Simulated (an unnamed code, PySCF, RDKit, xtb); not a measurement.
# C5H7NO2S: which of the isomers drawn lies lowest?

A sample of isomers of C5H7NO2S is drawn. Aim: find which of them has the lowest free energy at 298.15 K, then its properties. The sample is small against all isomers, and the most stable one of this formula need not be in it.

Plan: many cheap relaxations first (GFN2-xTB), then density-functional screening, relaxation at PBE0-D3(BJ)/def2-SVP, vibrations (at GFN2-xTB) and a final energy. The numbers are computed, not measured.

### Step 1. Possible bonding patterns

Isomers were taken from a list of plausible structures; this is a sample, not all of them. That gives 14 candidates.

```tsv
label	SMILES	spin
c060	N=CC1=CS(=O)(=O)CC1	singlet
c096	CS(=O)(=O)/C=C/CC#N	singlet
c097	C=NC(=S)[C@H](C)OC=O	singlet
c152	C[C@]1(C#N)CCS1(=O)=O	singlet
c188	Cc1cc([S@](C)=O)no1	singlet
c226	CS(=O)(=O)c1cc[nH]c1	singlet
c420	NC(=O)[C@@H]1CSCC1=O	singlet
c432	C/N=C\[C@@H]1C(=O)C[S@@]1=O	singlet
c490	CC[S@](=O)c1ccon1	singlet
c646	CS(=O)(=O)C/C=C/C#N	singlet
c668	C[C@@H]1CS(=O)(=O)[C@@H]1C#N	singlet
c721	CC[S@](=O)c1ccno1	singlet
c737	C[S@](=O)CC#CC(N)=O	singlet
c790	C=NC1=CCS(=O)(=O)C1	singlet
```

Candidates are built by distance geometry, with a force field where one applies, in up to four conformers (letters a to d).

### Step 2. Search with GFN2-xTB

All 33 starts are relaxed the same way. One of them, c226a (taken from a list of plausible isomers, embedded by distance geometry and MMFF94), in full:

File start.xyz:

```xyz
16
c226a
C     -2.328944     0.219747     1.470324
C     -0.029166     1.408736     0.524932
C      1.141752     1.110859     1.249232
C      2.124861     0.791827     0.306197
C      0.273805     1.287362    -0.789048
N      1.588674     0.974472    -0.895892
O     -1.283858     2.389711     2.529232
O     -2.277360     2.531082     0.185826
S     -1.548510     1.798338     1.224857
H     -3.297642     0.363278     1.919114
H     -1.727639    -0.367106     2.141341
H     -2.408528    -0.280678     0.490509
H      1.294242     1.089857     2.343225
H      3.186589     0.572327     0.466454
H      2.113025     0.825486    -1.797444
H     -0.292704     1.458974    -1.689917
```

Launch:

```
$ xtb start.xyz --gfn 2 --opt
```

Output, cut to the lines that bear on the results:

```text
* xtb version 6.7.1
[...]
          :  # basis functions                  49          :
[...]
          :  # electrons                        50          :
[...]
          :  Hamiltonian                  GFN2-xTB          :
[...]
          :  net charge                          0          :
          :  unpaired electrons                  0          :
[...]
   *** convergence criteria satisfied after 13 iterations ***
[...]
   *** GEOMETRY OPTIMIZATION CONVERGED AFTER 15 ITERATIONS ***
[...]
   *** convergence criteria satisfied after 3 iterations ***
[...]
         ::                     SUMMARY                     ::
         :::::::::::::::::::::::::::::::::::::::::::::::::::::
         :: total energy             -28.539714437585 Eh    ::
         :: gradient norm              0.000464748720 Eh/a0 ::
         :: HOMO-LUMO gap              4.940488468002 eV    ::
         ::.................................................::
         :: SCC energy               -28.884673210613 Eh    ::
         :: -> isotropic ES            0.068069802344 Eh    ::
         :: -> anisotropic ES         -0.001002330751 Eh    ::
         :: -> anisotropic XC          0.007856533923 Eh    ::
         :: -> dispersion             -0.014228785521 Eh    ::
         :: repulsion energy           0.344958773028 Eh    ::
         :: add. restraining           0.000000000000 Eh    ::
         :: total charge               0.000000000000 e     ::
         :::::::::::::::::::::::::::::::::::::::::::::::::::::
[...]
        25        2.0000           -0.4020885             -10.9414 (HOMO)
        26                         -0.2205289              -6.0009 (LUMO)
[...]
          | TOTAL ENERGY              -28.539714437585 Eh   |
          | GRADIENT NORM               0.000464748720 Eh/α |
          | HOMO-LUMO GAP               4.940488468002 eV   |
           -------------------------------------------------
[...]
```

### Step 3. What the search left

33 of the 33 relaxations converged; 1 ended on a minimum already found. 32 distinct structures remain, the lowest 22 here:

```tsv
label	start	SMILES after	spin	energy (kcal/mol)
c420a	drawn	NC(=O)[C@@H]1CSCC1=O	singlet	0.0
c420b	drawn	NC(=O)[C@@H]1CSCC1=O	singlet	0.8
c420d	drawn	NC(=O)[C@@H]1CSCC1=O	singlet	2.5
c226a	drawn	CS(=O)(=O)c1cc[nH]c1	singlet	23.6
c097b	drawn	C=NC(=S)[C@H](C)OC=O	singlet	26.6
c097a	drawn	C=NC(=S)[C@H](C)OC=O	singlet	26.7
c097c	drawn	C=NC(=S)[C@H](C)OC=O	singlet	27.7
c097d	drawn	C=NC(=S)[C@H](C)OC=O	singlet	29.1
c152a	drawn	C[C@]1(C#N)CCS1(=O)=O	singlet	41.1
c668b	drawn	C[C@@H]1CS(=O)(=O)[C@@H]1C#N	singlet	41.8
c790a	drawn	C=NC1=CCS(=O)(=O)C1	singlet	41.9
c432a	drawn	C/N=C\[C@@H]1C(=O)C[S@@]1=O	singlet	42.8
c668a	drawn	C[C@@H]1CS(=O)(=O)[C@@H]1C#N	singlet	42.9
c188a	drawn	Cc1cc([S@](C)=O)no1	singlet	43.3
c432b	drawn	C/N=C\[C@@H]1C(=O)C[S@@]1=O	singlet	44.1
c490a	drawn	CC[S@](=O)c1ccon1	singlet	47.6
c490b	drawn	CC[S@](=O)c1ccon1	singlet	47.9
c721c	drawn	CC[S@](=O)c1ccno1	singlet	48.3
c060a	drawn	N=CC1=CS(=O)(=O)CC1	singlet	48.5
c721b	drawn	CC[S@](=O)c1ccno1	singlet	48.9
c721a	drawn	CC[S@](=O)c1ccno1	singlet	49.1
c060b	drawn	N=CC1=CS(=O)(=O)CC1	singlet	50.6
```

### Step 4. Second filter: single points

A choice of the minima (the low ones first, few conformers of a pattern, up to a cap) and the lowest that fell apart get a single point at r2SCAN-D4/def2-SVP on the tight-binding geometry, and one at HF/STO-3G for comparison. The lowest singlets are also tried as triplets at the same geometry (label ending in t). Within 30 kcal/mol but not screened, among others: c420d, c097c, c097d. The first, c420a:

File input.yaml:

```yaml
crystal:
  periodic: [false, false, false]
  atoms:
    - symbol: C
      position_ang: [-1.804472, -0.647040, -0.613356]
    - symbol: C
      position_ang: [-0.706324, 0.267822, -1.200894]
    - symbol: C
      position_ang: [0.339298, -0.521733, -1.969271]
    - symbol: C
      position_ang: [1.455509, 0.852613, -0.077386]
    - symbol: C
      position_ang: [-0.038449, 1.034040, -0.075723]
    - symbol: "N"
      position_ang: [-2.768227, 0.039060, 0.028619]
    - symbol: O
      position_ang: [-1.791724, -1.844257, -0.759719]
    - symbol: O
      position_ang: [-0.636405, 1.702846, 0.728597]
    - symbol: S
      position_ang: [1.926563, 0.349111, -1.753322]
    - symbol: H
      position_ang: [-3.467832, -0.490421, 0.524970]
    - symbol: H
      position_ang: [-2.584772, 0.983646, 0.336275]
    - symbol: H
      position_ang: [-1.209023, 1.001697, -1.839073]
    - symbol: H
      position_ang: [0.426236, -1.531259, -1.562903]
    - symbol: H
      position_ang: [0.129586, -0.583052, -3.033692]
    - symbol: H
      position_ang: [1.717530, 0.059050, 0.629089]
    - symbol: H
      position_ang: [1.974294, 1.765699, 0.207661]
basis:
  gaussian: {orbitals: def2-SVP}
magnetization: {spin_polarized: false, initial_magnetization: 0}
hamiltonian: {xc: r2scan, dispersion: d4}
scf: {lower_state_search: "off"}
```

Launch:

```
$ dft run input.yaml --threads 4 --pin off --max-ram 7830MiB --events-out events.jsonl --progress --plain --runs-dir runs
```

Output, cut to the lines that bear on the results:

```text
Warning: RAYON_NUM_THREADS=4 ignored (pool sized by the plan → 4); use --threads N
Functional definition: r2SCAN
  name "r2SCAN"
[...]
1859 factors; their error is unknown
[...]
mean field -21700.94628780 eV, -797.4950666470 hartree, gradient 4.3e-6 eV, S^2 0.000000; 0 other end points of the search recorded, 0 dependent functions left out
reference -21700.94629760 eV, -797.4950670072 hartree; 38, 38 occupied and 127, 127 virtual orbitals, 1859 factors
Total energy: -21701.07388359 eV, -797.4997557058 hartree
Checks for a lower state left out: stability, starts, cluster_reference, orbital_swaps, neighbouring_geometries, increment
```

Run time: 2.4 s. Hardware: 4 threads of Arm Neoverse V2, shared host; peak memory 0.23 GiB.

Relative energies in kcal/mol, each column from its lowest structure that stays in one piece:

```tsv
label	SMILES	spin	GFN2-xTB	HF/STO-3G	r2SCAN-D4/def2-SVP
c420a	NC(=O)[C@@H]1CSCC1=O	singlet	0.0	0.0	0.0
c420b	NC(=O)[C@@H]1CSCC1=O	singlet	0.8	0.7	0.0
c097a	C=NC(=S)[C@H](C)OC=O	singlet	26.7	65.7	37.3
c097b	C=NC(=S)[C@H](C)OC=O	singlet	26.6	66.7	37.6
c226a	CS(=O)(=O)c1cc[nH]c1	singlet	23.6	263.7	61.7
c420at	NC(=O)[C@@H]1CSCC1=O	triplet	–	–	80.9
c097at	C=NC(=S)[C@H](C)OC=O	triplet	–	–	99.5
```


### Step 5. Relaxing the best candidates

3 candidates are relaxed at PBE0-D3(BJ)/def2-SVP (chosen among the lowest in one piece, one conformer a pattern). The first, c420a:

Changes to input.yaml since step 4:

```diff
@@ -1 +1,3 @@
+basis:
+  gaussian: {orbitals: def2-SVP}
 crystal:
@@ -13,3 +15,3 @@
       position_ang: [-0.038449, 1.034040, -0.075723]
-    - symbol: "N"
+    - symbol: N
       position_ang: [-2.768227, 0.039060, 0.028619]
@@ -35,6 +37,4 @@
       position_ang: [1.974294, 1.765699, 0.207661]
-basis:
-  gaussian: {orbitals: def2-SVP}
-magnetization: {spin_polarized: false, initial_magnetization: 0}
-hamiltonian: {xc: r2scan, dispersion: d4}
-scf: {lower_state_search: "off"}
+scf: {lower_state_search: off}
+relax: {f_tol: 0.006}
+hamiltonian: {xc: pbe0, dispersion: d3bj}
```

Launch:

```
$ dft run input.yaml --threads 4 --pin off --max-ram 7830MiB --events-out events.jsonl --progress --plain --runs-dir runs
```

Output, cut to the lines that bear on the results:

```text
Warning: RAYON_NUM_THREADS=4 ignored (pool sized by the plan → 4); use --threads N
[...]
Functional definition: PBE0
  name "PBE0"
[...]
1836 factors; integrals over basis functions are off by at most 3.6e-4 eV
[...]
mean field -21691.73073133 eV, -797.1564011932 hartree, gradient 8.0e-6 eV, S^2 0.000000; 0 other end points of the search recorded, 0 dependent functions left out
[...]
Atom 12 at     0.487876    -1.576622    -1.391744 Å, force     0.000155    -0.000303     0.000214 eV/Å
Atom 13 at     0.103950    -0.782531    -2.929874 Å, force    -0.000250     0.000075    -0.000496 eV/Å
Atom 14 at     1.858613     0.232971     0.635552 Å, force    -0.001003     0.001039    -0.001102 eV/Å
Atom 15 at     1.929876     1.925620     0.085934 Å, force    -0.000292    -0.000740    -0.000149 eV/Å
Dipole moment:    -0.008143     0.300572     0.224435 e Å
Checks for a lower state left out: stability, starts, cluster_reference, orbital_swaps, neighbouring_geometries, increment
```

Run time: 41 s. Hardware: 4 threads of Arm Neoverse V2, shared host; peak memory 0.5 GiB.

Energy change by step (eV): 0.0000, -0.0376, -0.0440, -0.0485, -0.0522, -0.0562, 0.0503, -0.0582, -0.0615, -0.0620, -0.0624, -0.0625, -0.0626, -0.0626.

After the run. Bond lengths: C1–C2 1.534 Å, C2–C3 1.519 Å, C2–C5 1.525 Å, C4–C5 1.517 Å, C1–N6 1.350 Å, C1–O7 1.213 Å, C5–O8 1.207 Å, C3–S9 1.823 Å, C4–S9 1.810 Å, N6–H10 1.012 Å, N6–H11 1.017 Å, C2–H12 1.107 Å, C3–H13 1.100 Å, C3–H14 1.097 Å, C4–H15 1.105 Å, C4–H16 1.099 Å. Some angles: C1–C2–C3 112.9°, C1–C2–C5 115.4°, C3–C2–C5 108.5°, C2–C1–N6 114.6°, C2–C1–O7 120.6°, N6–C1–O7 124.8°, C2–C3–S9 106.0°, C2–C5–C4 112.0°, C2–C5–O8 124.6°, C4–C5–O8 123.4°.

### Step 6. After refinement

```tsv
label	spin	r2SCAN-D4/def2-SVP (kcal/mol)	PBE0-D3(BJ)/def2-SVP, relaxed (kcal/mol)	time
c420a	singlet	0.0	0.0	41 s
c097a	singlet	37.3	41.2	48 s
c226a	singlet	61.7	63.5	20 s
```

c420a: Bond lengths: C1–C2 1.534 Å, C2–C3 1.519 Å, C2–C5 1.525 Å, C4–C5 1.517 Å, C1–N6 1.350 Å, C1–O7 1.213 Å, C5–O8 1.207 Å, C3–S9 1.823 Å, C4–S9 1.810 Å, N6–H10 1.012 Å, N6–H11 1.017 Å, C2–H12 1.107 Å, C3–H13 1.100 Å, C3–H14 1.097 Å, C4–H15 1.105 Å, C4–H16 1.099 Å. Some angles: C1–C2–C3 112.9°, C1–C2–C5 115.4°, C3–C2–C5 108.5°, C2–C1–N6 114.6°, C2–C1–O7 120.6°, N6–C1–O7 124.8°, C2–C3–S9 106.0°, C2–C5–C4 112.0°, C2–C5–O8 124.6°, C4–C5–O8 123.4°.

c097a: Bond lengths: C2–C3 1.530 Å, C3–C4 1.511 Å, C1–N6 1.261 Å, C2–N6 1.354 Å, C3–O7 1.427 Å, C5–O7 1.327 Å, C5–O8 1.200 Å, C2–S9 1.634 Å, C1–H10 1.098 Å, C1–H11 1.102 Å, C3–H12 1.102 Å, C4–H13 1.099 Å, C4–H14 1.099 Å, C4–H15 1.099 Å, C5–H16 1.108 Å. Some angles: C2–C3–C4 111.8°, C2–C3–O7 110.6°, C4–C3–O7 107.4°, C3–C2–N6 112.4°, C3–C2–S9 122.9°, N6–C2–S9 124.4°, C1–N6–C2 127.8°, C3–O7–C5 115.8°, O7–C5–O8 125.3°, C2–C3–H12 107.5°.

c226a: Bond lengths: C2–C3 1.422 Å, C3–C4 1.375 Å, C2–C5 1.381 Å, C4–N6 1.372 Å, C5–N6 1.357 Å, C1–S9 1.786 Å, C2–S9 1.751 Å, O7–S9 1.460 Å, O8–S9 1.462 Å, C1–H10 1.099 Å, C1–H11 1.097 Å, C1–H12 1.097 Å, C3–H13 1.087 Å, C4–H14 1.088 Å, N6–H15 1.011 Å, C5–H16 1.087 Å. Some angles: C2–C3–C4 106.1°, C3–C2–C5 108.5°, C3–C2–S9 127.4°, C5–C2–S9 124.0°, C3–C4–N6 108.1°, C2–C5–N6 106.8°, C4–N6–C5 110.5°, C1–S9–C2 104.5°, C1–S9–O7 106.9°, C1–S9–O8 107.0°.

### Step 7. Harmonic analysis of the finalists

The lowest few in one piece go on as finalists. In this search the thermal terms come from GFN2-xTB at its own nearest minimum. The first, c420a:

File start.xyz:

```xyz
16
c420a
C     -1.914713    -0.607085    -0.737923
C     -0.695003     0.222970    -1.156302
C      0.358524    -0.598526    -1.878957
C      1.495774     0.940321    -0.132558
C     -0.017073     0.999471    -0.032579
N     -2.775146     0.033917     0.081253
O     -2.078159    -1.727026    -1.174039
O     -0.602085     1.607552     0.830220
S      1.894520     0.381376    -1.807476
H     -3.557912    -0.496289     0.442229
H     -2.456868     0.867532     0.569420
H     -1.070386     1.014170    -1.833284
H      0.487876    -1.576622    -1.391744
H      0.103950    -0.782531    -2.929874
H      1.858613     0.232971     0.635552
H      1.929876     1.925620     0.085934
```

Launch:

```
$ xtb start.xyz --gfn 2 --ohess tight
```

Output, cut to the lines that bear on the results:

```text
[...]
         ::                     SUMMARY                     ::
         :::::::::::::::::::::::::::::::::::::::::::::::::::::
         :: total energy             -28.577364291046 Eh    ::
         :: gradient norm              0.000747984122 Eh/a0 ::
         :: HOMO-LUMO gap              2.331939936694 eV    ::
         ::.................................................::
         :: SCC energy               -28.870106215379 Eh    ::
         :: -> isotropic ES            0.063782495781 Eh    ::
         :: -> anisotropic ES          0.000332665562 Eh    ::
         :: -> anisotropic XC          0.010248757117 Eh    ::
         :: -> dispersion             -0.013445999315 Eh    ::
         :: repulsion energy           0.292741924332 Eh    ::
         :: add. restraining           0.000000000000 Eh    ::
         :: total charge              -0.000000000000 e     ::
         :::::::::::::::::::::::::::::::::::::::::::::::::::::
[...]
          | TOTAL ENERGY              -28.577364291047 Eh   |
          | TOTAL ENTHALPY            -28.450500810949 Eh   |
          | TOTAL FREE ENERGY         -28.494781492968 Eh   |
          | GRADIENT NORM               0.000747930819 Eh/α |
[...]
```

### Step 8. Thermal terms of the finalists

As xtb prints them, at 298.15 K, with its own treatment of low modes:

```tsv
label	SMILES	spin	lowest mode (cm⁻¹)	zero-point (kcal/mol)	G − E (kcal/mol)
c420a	NC(=O)[C@@H]1CSCC1=O	singlet	55	73.4	51.8
c097a	C=NC(=S)[C@H](C)OC=O	singlet	45	71.8	49.2
c226a	CS(=O)(=O)c1cc[nH]c1	singlet	32	73.2	51.5
```

### Step 9. The final energy

Single points at CCSD(T)/def2-SVP + MP2/def2-TZVPP - MP2/def2-SVP on the refined geometries decide the order.

c420a, CCSD(T)/def2-SVP:

File input.yaml:

```yaml
crystal:
  periodic: [false, false, false]
  atoms:
    - {symbol: C, position_ang: [-1.914713, -0.607085, -0.737923]}
    - {symbol: C, position_ang: [-0.695003, 0.222970, -1.156302]}
    - {symbol: C, position_ang: [0.358524, -0.598526, -1.878957]}
    - {symbol: C, position_ang: [1.495774, 0.940321, -0.132558]}
    - {symbol: C, position_ang: [-0.017073, 0.999471, -0.032579]}
    - {symbol: N, position_ang: [-2.775146, 0.033917, 0.081253]}
    - {symbol: O, position_ang: [-2.078159, -1.727026, -1.174039]}
    - {symbol: O, position_ang: [-0.602085, 1.607552, 0.830220]}
    - {symbol: S, position_ang: [1.894520, 0.381376, -1.807476]}
    - {symbol: H, position_ang: [-3.557912, -0.496289, 0.442229]}
    - {symbol: H, position_ang: [-2.456868, 0.867532, 0.569420]}
    - {symbol: H, position_ang: [-1.070386, 1.014170, -1.833284]}
    - {symbol: H, position_ang: [0.487876, -1.576622, -1.391744]}
    - {symbol: H, position_ang: [0.103950, -0.782531, -2.929874]}
    - {symbol: H, position_ang: [1.858613, 0.232971, 0.635552]}
    - {symbol: H, position_ang: [1.929876, 1.925620, 0.085934]}
basis:
  gaussian: {orbitals: def2-SVP}
correlation: {method: ccsd_t, frozen_orbitals: {C: 1, S: 5, O: 1, "N": 1, H: 0}}
```

Launch:

```
$ dft run input.yaml --threads 4 --pin off --max-ram 7830MiB --events-out events.jsonl --progress --plain --runs-dir runs
```

Output, cut to the lines that bear on the results:

```text
Warning: RAYON_NUM_THREADS=4 ignored (pool sized by the plan → 4); use --threads N
Functional definition: HF
  name "HF"
[...]
1654 factors; integrals over basis functions are off by at most 1.2e-3 eV
[...]
mean field -21625.21429080 eV, -794.7119670901 hartree, gradient 2.2e-6 eV, S^2 0.000000; 0 other end points of the search recorded, 0 dependent functions left out
13 core orbitals not correlated: weight in the atoms' cores, before any rotation towards them, 1.000 or more for the frozen orbitals, at most 0.000 for the correlated occupied ones
reference -21625.21429080 eV, -794.7119670901 hartree; 25, 25 occupied and 127, 127 virtual orbitals, 1654 factors
second order -35.93286864 eV of doubles, -0.00000000 eV of singles
cycle   1  -36.24444949 eV  change   -3.1e-1 eV  update   1.6e-1
[...]
cycle  12  -37.47964852 eV  change   -1.2e-5 eV  update   1.4e-5
perturbative correction -1.34098178 eV, -0.0492801715 hartree
Total energy: -21664.03492109 eV, -796.1385989399 hartree
```

Wall time 71 s (4 threads of Arm Neoverse V2, shared host); peak memory 2 GiB.

### Step 10. c420a at MP2/def2-TZVPP

Changes to input.yaml since step 9:

```diff
@@ -8,3 +8,3 @@
     - {symbol: C, position_ang: [-0.017073, 0.999471, -0.032579]}
-    - {symbol: N, position_ang: [-2.775146, 0.033917, 0.081253]}
+    - {symbol: "N", position_ang: [-2.775146, 0.033917, 0.081253]}
     - {symbol: O, position_ang: [-2.078159, -1.727026, -1.174039]}
@@ -20,3 +20,4 @@
 basis:
-  gaussian: {orbitals: def2-SVP}
-correlation: {method: ccsd_t, frozen_orbitals: {C: 1, S: 5, O: 1, "N": 1, H: 0}}
+  gaussian: {orbitals: def2-TZVPP}
+magnetization: {spin_polarized: false, initial_magnetization: 0}
+correlation: {method: mp2, frozen_orbitals: {C: 1, S: 5, O: 1, "N": 1, H: 0}}
```

Launch:

```
$ dft run input.yaml --threads 4 --pin off --max-ram 7830MiB --events-out events.jsonl --progress --plain --runs-dir runs
```

Output, cut to the lines that bear on the results:

```text
Warning: RAYON_NUM_THREADS=4 ignored (pool sized by the plan → 4); use --threads N
[... 2 set-up lines as earlier in the session ...]
[...]
2369 factors; integrals over basis functions are off by at most 1.0e-3 eV
[...]
mean field -21641.55297662 eV, -795.3124027193 hartree, gradient 2.1e-6 eV, S^2 0.000000; 0 other end points of the search recorded, 0 dependent functions left out
13 core orbitals not correlated: weight in the atoms' cores, before any rotation towards them, 1.000 or more for the frozen orbitals, at most 0.000 for the correlated occupied ones
reference -21641.55297662 eV, -795.3124027193 hartree; 25, 25 occupied and 350, 350 virtual orbitals, 2369 factors
second order -44.74432387 eV of doubles, -0.00000000 eV of singles
Total energy: -21686.29730049 eV, -796.9567262927 hartree
```

Wall time 15 s (4 threads of Arm Neoverse V2, shared host); peak memory 1.7 GiB.

### Step 11. c097a at CCSD(T)/def2-SVP

File input.yaml:

```yaml
crystal:
  periodic: [false, false, false]
  atoms:
    - symbol: C
      position_ang: [-0.001418, -1.740606, 0.046078]
    - symbol: C
      position_ang: [0.241245, 0.458207, -0.743849]
    - symbol: C
      position_ang: [0.998099, 1.470089, 0.118805]
    - symbol: C
      position_ang: [0.225091, 2.758288, 0.278959]
    - symbol: C
      position_ang: [3.097444, 0.785491, -0.634346]
    - symbol: "N"
      position_ang: [-0.329694, -0.524134, -0.006631]
    - symbol: O
      position_ang: [2.252870, 1.797109, -0.476153]
    - symbol: O
      position_ang: [2.878831, -0.354452, -0.330302]
    - symbol: S
      position_ang: [0.024587, 0.648927, -2.352469]
    - symbol: H
      position_ang: [-0.589125, -2.430918, 0.665360]
    - symbol: H
      position_ang: [0.867469, -2.130249, -0.509120]
    - symbol: H
      position_ang: [1.189622, 0.996326, 1.095702]
    - symbol: H
      position_ang: [0.792090, 3.464862, 0.901396]
    - symbol: H
      position_ang: [0.048461, 3.201059, -0.711361]
    - symbol: H
      position_ang: [-0.743015, 2.555486, 0.757470]
    - symbol: H
      position_ang: [4.040277, 1.153854, -1.086032]
basis:
  gaussian:
    orbitals: def2-SVP
correlation:
  method: ccsd_t
  frozen_orbitals: {C: 1, S: 5, O: 1, "N": 1, H: 0}
```

Launch:

```
$ dft run input.yaml --threads 4 --pin off --max-ram 7830MiB --events-out events.jsonl --progress --plain --runs-dir runs
```

Output, cut to the lines that bear on the results:

```text
Warning: RAYON_NUM_THREADS=4 ignored (pool sized by the plan → 4); use --threads N
[... 2 set-up lines as earlier in the session ...]
[...]
1654 factors; integrals over basis functions are off by at most 1.2e-3 eV
[...]
mean field -21623.64908752 eV, -794.6544469304 hartree, gradient 1.4e-6 eV, S^2 0.000000; 0 other end points of the search recorded, 0 dependent functions left out
13 core orbitals not correlated: weight in the atoms' cores, before any rotation towards them, 1.000 or more for the frozen orbitals, at most 0.000 for the correlated occupied ones
reference -21623.64908752 eV, -794.6544469304 hartree; 25, 25 occupied and 127, 127 virtual orbitals, 1654 factors
second order -35.97338778 eV of doubles, -0.00000000 eV of singles
cycle   1  -36.18714298 eV  change   -2.1e-1 eV  update   1.7e-1
[...]
cycle  11  -37.57275824 eV  change    3.1e-5 eV  update   5.6e-5
perturbative correction -1.42341609 eV, -0.0523095765 hartree
Total energy: -21662.64526185 eV, -796.0875299046 hartree
```

Wall time 72 s (4 threads of Arm Neoverse V2, shared host); peak memory 2 GiB.

(Part 1 of 2 ends here.)
